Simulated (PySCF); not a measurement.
# ZrO2 (SMILES [O]=[Zr]=[O]) at SVWN5/def2-TZVP (core potential)

What is the vertical singlet–triplet gap of ZrO2 at SVWN5/def2-TZVP (core potential)? The job is set up through a Python script.

The results are computed with PySCF 2.14.0.

1 further run of the same task is left out (set aside as unsound or not needed). Runs told in other sessions of the task aren't counted.

## 1. The structure to begin with

The species is ZrO2 (3 atoms), meant as a singlet with charge 0. SMILES: `[O]=[Zr]=[O]`. The shape is that of a PBE0-D4/def2-TZVP optimisation.

Bond lengths: O1–Zr2 1.761 Å, Zr2–O3 1.761 Å. Angles: O1–Zr2–O3 107.9°.

## 2. A single-point energy at SVWN5/def2-TZVP (core potential)

Contents of input.py:

```python
from pyscf import gto, dft

mol = gto.M(
    atom='O 0.654500 1.252500 0.388400; Zr 0.348500 -0.481700 0.351800; O -1.003000 -0.770800 -0.740100',
    charge=0,
    verbose=3,
    ecp={'Zr': 'def2-svp'},
    basis='def2-tzvp',
    max_memory=1860,
)

mf = dft.RKS(mol)
mf.xc = 'svwn'
mf.conv_tol = 1e-10
mf.grids.level = 5
mf.kernel()
if not mf.converged:
    mf = mf.newton().run(mf.mo_coeff, mf.mo_occ)

e_final = mf.e_tot
print('E = %.10f Eh' % e_final)
```

Started as:

```sh
$ OMP_NUM_THREADS=1 python input.py
```

Standard output:

```text
converged SCF energy = -196.465176095842
E = -196.4651760958 Eh
```

It took 7.5 s on 1 thread of Arm Neoverse V2, shared host; peak memory 0.33 GiB.

## 3. The triplet at the same level

Contents of run.py:

```python
from pyscf import gto, dft

mol = gto.M(
    atom='''
O        0.654500       1.252500       0.388400
Zr       0.348500      -0.481700       0.351800
O       -1.003000      -0.770800      -0.740100
''',
    max_memory=1860,
    verbose=4,
    ecp={'Zr': 'def2-svp'},
    charge=0,
    spin=2,
    basis='def2-tzvp',
)

mf = dft.UKS(mol, xc='svwn')
mf.conv_tol = 1e-10
mf.grids.level = 5
mf.kernel()
if not mf.converged:
    mf = mf.newton().run(mf.mo_coeff, mf.mo_occ)

e_final = mf.e_tot
print(f'total energy: {e_final:.8f} hartree')
```

Started as:

```sh
$ OMP_NUM_THREADS=1 python run.py
```

Standard output:

```text
PySCF version 2.14.0

[INPUT] num. atoms = 3
[INPUT] num. electrons = 28
[INPUT] charge = 0
[INPUT] spin (= nelec alpha-beta = 2S) = 2
[INPUT] symmetry False subgroup None
[INPUT] Mole.unit = angstrom
[INPUT] Symbol           X                Y                Z      unit          X                Y                Z       unit  Magmom
[INPUT]  1 O      0.654500000000   1.252500000000   0.388400000000 AA    1.236825748528   2.366881971018   0.733969626781 Bohr   0.0
[INPUT]  2 Zr     0.348500000000  -0.481700000000   0.351800000000 AA    0.658569554411  -0.910281074203   0.664805650622 Bohr   0.0
[INPUT]  3 O     -1.003000000000  -0.770800000000  -0.740100000000 AA   -1.895395302939  -1.456600896815  -1.398586304791 Bohr   0.0

nuclear repulsion = 69.5728277346519
number of shells = 36
number of NR pGTOs = 152
number of NR cGTOs = 102
basis = def2-tzvp
ecp = {'Zr': 'def2-svp'}

[... 36 lines left out ...]
[... the frontier-level lines of each cycle are left out ...]
[... 6 lines left out ...]
[... 11 lines left out ...]
[... 11 lines left out ...]
[... 11 lines left out ...]
[... 11 lines left out ...]
[... 5 lines left out ...]

cycle= 11 E= -196.385967226084  delta_E= -7.17e-09  |g|= 3.15e-05  |ddm|= 0.000133


cycle= 12 E= -196.385967226536  delta_E= -4.52e-10  |g|= 7.68e-06  |ddm|= 2.7e-05


cycle= 13 E= -196.38596722656  delta_E= -2.45e-11  |g|= 3e-06  |ddm|= 4.89e-06


Extra cycle  E= -196.385967226366  delta_E= 1.95e-10  |g|= 2.14e-05  |ddm|= 1.25e-05
converged SCF energy = -196.385967226366  <S^2> = 2.0040383  2S+1 = 3.002691
total energy: -196.38596723 hartree
```

Wall time 14 s (1 thread of Arm Neoverse V2, shared host); peak memory 0.33 GiB.

## 4. What came out

At SVWN5/def2-TZVP (core potential):

```
                                        quantity          value
                           singlet: total energy  -196.46518 Eh
                          singlet: dipole moment         7.30 D
                            singlet: HOMO energy       -5.54 eV
                            singlet: LUMO energy       -3.76 eV
                          singlet: HOMO–LUMO gap        1.79 eV
                           triplet: total energy  -196.38597 Eh
                          triplet: dipole moment         3.25 D
     triplet: HOMO energy (highest over α and β)       -4.46 eV
                                   triplet: ⟨S²⟩          2.004
vertical energy of the triplet above the singlet       2.155 eV
```

**Reading.** At this shape the triplet lies 2.16 eV (50 kcal/mol) above the singlet.
